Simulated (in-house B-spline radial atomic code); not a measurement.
# Pa: excited configurations, part 2 of 2

Aim: the energies of several excited configurations of Pa above a reference configuration, each from its own self-consistent run.

Calculated with an in-house B-spline radial atomic code; scalar-relativistic (X2C) HSE06, spin-polarised. Aim: the energies of several excited configurations of Pa above a reference configuration, each from its own self-consistent run.

**5. [Rn] 5f2 6f1 7s2**

The run's settings:

```ini
Z = 91
electrons = 91.0
configuration = [Rn] 5f2 6f1 7s2
hamiltonian = x2c
method = hse06
spin_polarised = True
nucleus = fermi
rms_radius = 5.699522479557397
mass_number = 231
atomic_mass = 231.0358825
speed_of_light = 137.035999084
exact_exchange = averaged over the configuration
```

From the record:

```text
status: converged
scf [iteration, energy, orbital gradient]:
  - [1, -27210.1128958, 1.36]
  - [2, -27212.6290242, 0.187]
  - [3, -27214.1291332, 0.0508]
  - [4, -27214.2067817, 0.0176]
  - [5, -27214.2370071, 0.00438]
  - [6, -27214.2378223, 0.00218]
  - [7, -27214.2379765, 0.000487]
  - [8, -27214.2380109, 0.000206]
  - [9, -27214.2380152, 3.32e-05]
  - [10, -27214.238018, 1.34e-05]
  - [11, -27214.2380187, 5.33e-06]
  - [12, -27214.2380189, 1.6e-06]
  - [13, -27214.2380189, 2.59e-07]
energy [hartree]: {"total": -27214.2380189, "kinetic": 33143.1794562, "nuclear": -70074.677422, "coulomb": 10192.298339, "exact_exchange": -115.536417936, "xc": -359.501974161}
orbitals [hartree, bohr; first row names the columns]:
  - ["name", "occ", "eps", "<r>"]
  - ["1s up", 1.0, -4139.1219, 0.01294]
  - ["1s down", 1.0, -4139.1219, 0.01294]
  - ["2s up", 1.0, -772.20332, 0.057246]
  - ["2s down", 1.0, -772.20334, 0.057245]
  - ["2p up", 3.0, -649.18877, 0.053298]
  - ["2p down", 3.0, -649.1888, 0.053298]
  - ["3s up", 1.0, -195.17614, 0.14955]
  - ["3s down", 1.0, -195.16924, 0.14955]
  - ["3p up", 3.0, -160.62859, 0.15303]
  - ["3p down", 3.0, -160.62115, 0.15303]
  - ["3d up", 5.0, -127.86935, 0.14019]
  - ["3d down", 5.0, -127.86272, 0.14019]
  - ["4s up", 1.0, -49.927978, 0.32577]
  - ["4s down", 1.0, -49.9236, 0.32579]
  - ["4p up", 3.0, -38.51405, 0.34884]
  - ["4p down", 3.0, -38.510414, 0.34885]
  - ["4d up", 5.0, -26.16818, 0.364]
  - ["4d down", 5.0, -26.164192, 0.364]
  - ["5s up", 1.0, -11.272862, 0.68479]
  - ["5s down", 1.0, -11.249211, 0.68403]
  - ["5p up", 3.0, -7.7310971, 0.76704]
  - ["5p down", 3.0, -7.6975119, 0.76581]
  - ["4f up", 7.0, -13.304171, 0.36235]
  - ["4f down", 7.0, -13.295854, 0.36235]
  - ["5d up", 5.0, -3.7549797, 0.9093]
  - ["5d down", 5.0, -3.7048705, 0.90708]
  - ["6s up", 1.0, -1.9742047, 1.5141]
  - ["6s down", 1.0, -1.9280556, 1.5193]
  - ["6p up", 3.0, -1.0871147, 1.8404]
  - ["6p down", 3.0, -1.0500735, 1.8545]
  - ["5f up", 2.0, -0.33849577, 1.5277]
  - ["6f up", 1.0, -0.017281405, 16.11]
  - ["7s up", 1.0, -0.30129039, 3.7799]
  - ["7s down", 1.0, -0.29371842, 3.8191]
sum_r [bohr^k]: {"-1": 809.9393, "1": 70.46797, "2": 369.2035}
energy_minus_base [hartree]: 0.170362382
```

Run time: 9.7 s. Hardware: 1 thread, shared host.

**6. Configuration [Rn] 5f1 6d2 7s2**

Settings: those of step 5 with these lines changed.

```diff
@@ -2,3 +2,3 @@
 electrons = 91.0
-configuration = [Rn] 5f2 6f1 7s2
+configuration = [Rn] 5f1 6d2 7s2
 hamiltonian = x2c
```

From the record:

```text
status: converged
scf [iteration, energy, orbital gradient]:
  - [1, -27210.4532979, 1.36]
  - [2, -27213.0659989, 0.168]
  - [3, -27214.2626937, 0.0483]
  - [4, -27214.3730745, 0.0186]
  - [5, -27214.3813405, 0.00707]
  - [6, -27214.3840048, 0.00221]
  - [7, -27214.3842382, 0.000715]
  - [8, -27214.3842648, 0.000155]
  - [9, -27214.3842662, 1.98e-05]
  - [10, -27214.3842662, 1.75e-06]
  - [11, -27214.3842662, 2.21e-07]
energy [hartree]: {"total": -27214.3842662, "kinetic": 33143.5637846, "nuclear": -70079.3732331, "coulomb": 10196.4391539, "exact_exchange": -115.528956007, "xc": -359.485015541}
orbitals [hartree, bohr; first row names the columns]:
  - ["name", "occ", "eps", "<r>"]
  - ["1s up", 1.0, -4139.0714, 0.01294]
  - ["1s down", 1.0, -4139.0715, 0.01294]
  - ["2s up", 1.0, -772.1619, 0.057246]
  - ["2s down", 1.0, -772.16056, 0.057246]
  - ["2p up", 3.0, -649.14642, 0.053299]
  - ["2p down", 3.0, -649.14524, 0.053299]
  - ["3s up", 1.0, -195.14682, 0.14955]
  - ["3s down", 1.0, -195.14267, 0.14955]
  - ["3p up", 3.0, -160.59906, 0.15303]
  - ["3p down", 3.0, -160.59456, 0.15303]
  - ["3d up", 5.0, -127.83928, 0.1402]
  - ["3d down", 5.0, -127.83463, 0.14019]
  - ["4s up", 1.0, -49.89819, 0.32577]
  - ["4s down", 1.0, -49.894715, 0.32578]
  - ["4p up", 3.0, -38.483948, 0.34884]
  - ["4p down", 3.0, -38.480945, 0.34884]
  - ["4d up", 5.0, -26.138153, 0.36399]
  - ["4d down", 5.0, -26.134487, 0.36399]
  - ["5s up", 1.0, -11.237753, 0.68417]
  - ["5s down", 1.0, -11.220697, 0.68381]
  - ["5p up", 3.0, -7.6888277, 0.76561]
  - ["5p down", 3.0, -7.6667374, 0.76509]
  - ["4f up", 7.0, -13.273642, 0.36233]
  - ["4f down", 7.0, -13.267962, 0.36232]
  - ["5d up", 5.0, -3.6956985, 0.90494]
  - ["5d down", 5.0, -3.6653822, 0.90374]
  - ["6s up", 1.0, -1.8695225, 1.5062]
  - ["6s down", 1.0, -1.8287582, 1.5006]
  - ["6p up", 3.0, -0.97413185, 1.8301]
  - ["6p down", 3.0, -0.92300813, 1.8229]
  - ["5f up", 1.0, -0.24505191, 1.4836]
  - ["6d up", 2.0, -0.1476565, 3.0088]
  - ["7s up", 1.0, -0.18294684, 3.9673]
  - ["7s down", 1.0, -0.154709, 4.1176]
sum_r [bohr^k]: {"-1": 809.991, "1": 59.09143, "2": 107.9278}
energy_minus_base [hartree]: 0.0241150965
```

It took 3.5 s on 1 thread, shared host.

**7. [Xe] 4f14 5d9 5f2 6s2 6p6 6d1 7s2 7f1**

Settings: those of step 6 with these lines changed.

```diff
@@ -2,3 +2,3 @@
 electrons = 91.0
-configuration = [Rn] 5f1 6d2 7s2
+configuration = [Xe] 4f14 5d9 5f2 6s2 6p6 6d1 7s2 7f1
 hamiltonian = x2c
```

From the record:

```text
status: converged
scf [iteration, energy, orbital gradient]:
  - [1, -27204.4862151, 1.36]
  - [2, -27208.5864711, 0.225]
  - [3, -27210.5873063, 0.0528]
  - [4, -27210.7614345, 0.022]
  - [5, -27210.7780686, 0.00848]
  - [6, -27210.7824109, 0.00206]
  - [7, -27210.7828004, 0.000588]
  - [8, -27210.7828001, 0.000244]
  - [9, -27210.7828212, 0.00018]
  - [10, -27210.7828461, 0.000103]
  - [11, -27210.7828469, 4.75e-05]
  - [12, -27210.7828512, 3.51e-05]
  - [13, -27210.7828537, 1.81e-05]
  - [14, -27210.7828541, 7e-06]
  - [15, -27210.7828543, 2.6e-06]
  - [16, -27210.7828543, 1.78e-07]
energy [hartree]: {"total": -27210.7828543, "kinetic": 33140.2513861, "nuclear": -70037.8971398, "coulomb": 10161.2069701, "exact_exchange": -115.244701712, "xc": -359.099369002}
orbitals [hartree, bohr; first row names the columns]:
  - ["name", "occ", "eps", "<r>"]
  - ["1s up", 1.0, -4139.5339, 0.01294]
  - ["1s down", 1.0, -4139.5339, 0.01294]
  - ["2s up", 1.0, -772.62733, 0.057245]
  - ["2s down", 1.0, -772.61711, 0.057245]
  - ["2p up", 3.0, -649.6127, 0.053298]
  - ["2p down", 3.0, -649.60321, 0.053297]
  - ["3s up", 1.0, -195.58035, 0.14955]
  - ["3s down", 1.0, -195.56788, 0.14954]
  - ["3p up", 3.0, -161.03279, 0.15303]
  - ["3p down", 3.0, -161.0191, 0.15302]
  - ["3d up", 5.0, -128.27767, 0.14019]
  - ["3d down", 5.0, -128.26101, 0.14018]
  - ["4s up", 1.0, -50.321594, 0.32573]
  - ["4s down", 1.0, -50.306191, 0.32576]
  - ["4p up", 3.0, -38.905632, 0.34879]
  - ["4p down", 3.0, -38.891775, 0.3488]
  - ["4d up", 5.0, -26.559543, 0.36391]
  - ["4d down", 5.0, -26.542054, 0.364]
  - ["5s up", 1.0, -11.640799, 0.68325]
  - ["5s down", 1.0, -11.560389, 0.68186]
  - ["5p up", 3.0, -8.0825555, 0.76373]
  - ["5p down", 3.0, -7.9795201, 0.76224]
  - ["4f up", 7.0, -13.694463, 0.36217]
  - ["4f down", 7.0, -13.674121, 0.36201]
  - ["5d up", 5.0, -4.072602, 0.89941]
  - ["5d down", 4.0, -3.9690207, 0.89837]
  - ["5f up", 2.0, -0.55028308, 1.386]
  - ["6s up", 1.0, -2.1556545, 1.4846]
  - ["6s down", 1.0, -2.0829601, 1.4909]
  - ["6p up", 3.0, -1.2274962, 1.7884]
  - ["6p down", 3.0, -1.164821, 1.8012]
  - ["6d up", 1.0, -0.35049914, 2.7155]
  - ["7s up", 1.0, -0.34945686, 3.6313]
  - ["7s down", 1.0, -0.32731726, 3.7001]
  - ["7f up", 1.0, -0.014721285, 26.943]
sum_r [bohr^k]: {"-1": 809.5368, "1": 82.07203, "2": 920.4953}
energy_minus_base [hartree]: 3.625527
```

Wall time 20 s (1 thread, shared host).

**8. Configuration [Rn] 5f2 6d2 7s1**

Settings: those of step 7 with these lines changed.

```diff
@@ -2,3 +2,3 @@
 electrons = 91.0
-configuration = [Xe] 4f14 5d9 5f2 6s2 6p6 6d1 7s2 7f1
+configuration = [Rn] 5f2 6d2 7s1
 hamiltonian = x2c
```

From the record:

```text
status: converged
scf [iteration, energy, orbital gradient]:
  - [1, -27210.0007372, 1.36]
  - [2, -27212.5676795, 0.199]
  - [3, -27214.2261739, 0.0517]
  - [4, -27214.3658817, 0.0189]
  - [5, -27214.3768406, 0.00921]
  - [6, -27214.3807288, 0.00307]
  - [7, -27214.3810669, 0.00149]
  - [8, -27214.3812176, 0.000371]
  - [9, -27214.381227, 2.58e-05]
  - [10, -27214.381227, 3.31e-06]
  - [11, -27214.381227, 3.25e-07]
energy [hartree]: {"total": -27214.381227, "kinetic": 33143.0149973, "nuclear": -70095.9721276, "coulomb": 10213.8723749, "exact_exchange": -115.572322781, "xc": -359.724148778}
orbitals [hartree, bohr; first row names the columns]:
  - ["name", "occ", "eps", "<r>"]
  - ["1s up", 1.0, -4138.8836, 0.01294]
  - ["1s down", 1.0, -4138.8833, 0.01294]
  - ["2s up", 1.0, -771.96235, 0.057246]
  - ["2s down", 1.0, -771.96111, 0.057246]
  - ["2p up", 3.0, -648.94771, 0.053298]
  - ["2p down", 3.0, -648.94676, 0.053298]
  - ["3s up", 1.0, -194.93671, 0.14955]
  - ["3s down", 1.0, -194.92963, 0.14955]
  - ["3p up", 3.0, -160.38921, 0.15303]
  - ["3p down", 3.0, -160.38174, 0.15303]
  - ["3d up", 5.0, -127.62991, 0.14019]
  - ["3d down", 5.0, -127.62278, 0.14019]
  - ["4s up", 1.0, -49.689117, 0.32577]
  - ["4s down", 1.0, -49.683755, 0.32579]
  - ["4p up", 3.0, -38.275221, 0.34884]
  - ["4p down", 3.0, -38.270808, 0.34885]
  - ["4d up", 5.0, -25.929633, 0.364]
  - ["4d down", 5.0, -25.924539, 0.364]
  - ["5s up", 1.0, -11.03483, 0.68473]
  - ["5s down", 1.0, -11.008541, 0.68405]
  - ["5p up", 3.0, -7.4924663, 0.7668]
  - ["5p down", 3.0, -7.4572304, 0.76567]
  - ["4f up", 7.0, -13.065416, 0.36235]
  - ["4f down", 7.0, -13.056513, 0.36234]
  - ["5d up", 5.0, -3.5141112, 0.90873]
  - ["5d down", 5.0, -3.4632124, 0.90646]
  - ["6s up", 1.0, -1.734945, 1.5242]
  - ["6s down", 1.0, -1.6744735, 1.5211]
  - ["6p up", 3.0, -0.86595641, 1.874]
  - ["6p down", 3.0, -0.79894633, 1.8622]
  - ["5f up", 2.0, -0.10485856, 1.6346]
  - ["6d up", 2.0, -0.099841954, 3.3744]
  - ["7s up", 1.0, -0.16019008, 4.1863]
sum_r [bohr^k]: {"-1": 810.1719, "1": 58.03712, "2": 102.3176}
energy_minus_base [hartree]: 0.0271543098
```

It took 3.6 s on 1 thread, shared host.

**9. Energies above the reference**

The summary covers parts 1 to 2.

| net move | configuration | 2|M_S|+1 | energy above the reference (eV) | largest <r> (bohr) |
| --- | --- | --- | --- | --- |
| 5f → 6d | [Rn] 5f1 6d2 7s2 | 4 | 0.656 | 4.12 |
| 7s → 6d | [Rn] 5f2 6d2 7s1 | 6 | 0.739 | 4.19 |
| 5f → 7p | [Rn] 5f1 6d1 7s2 7p1 | 4 | 3.054 | 5.26 |
| 6d → 6f | [Rn] 5f2 6f1 7s2 | 4 | 4.636 | 16.1 |
| 7s → 7f | [Rn] 5f2 6d1 7s1 7f1 | 6 | 5.182 | 27.2 |
| 5d → 7f | [Xe] 4f14 5d9 5f2 6s2 6p6 6d1 7s2 7f1 | 6 | 98.656 | 26.9 |

What this shows: The lowest of them is 5f → 6d at 0.656 eV and the highest 5d → 7f at 98.656 eV. Two partly filled shells share a symmetry and can mix in the average, which may lower the energy, for: 6d → 6f; 7s → 7f; 5d → 7f. The reference has 2|M_S|+1 = 4; 3 of the configurations differ from it in spin. These are spherical averages at the typed spins, not spectroscopic levels.
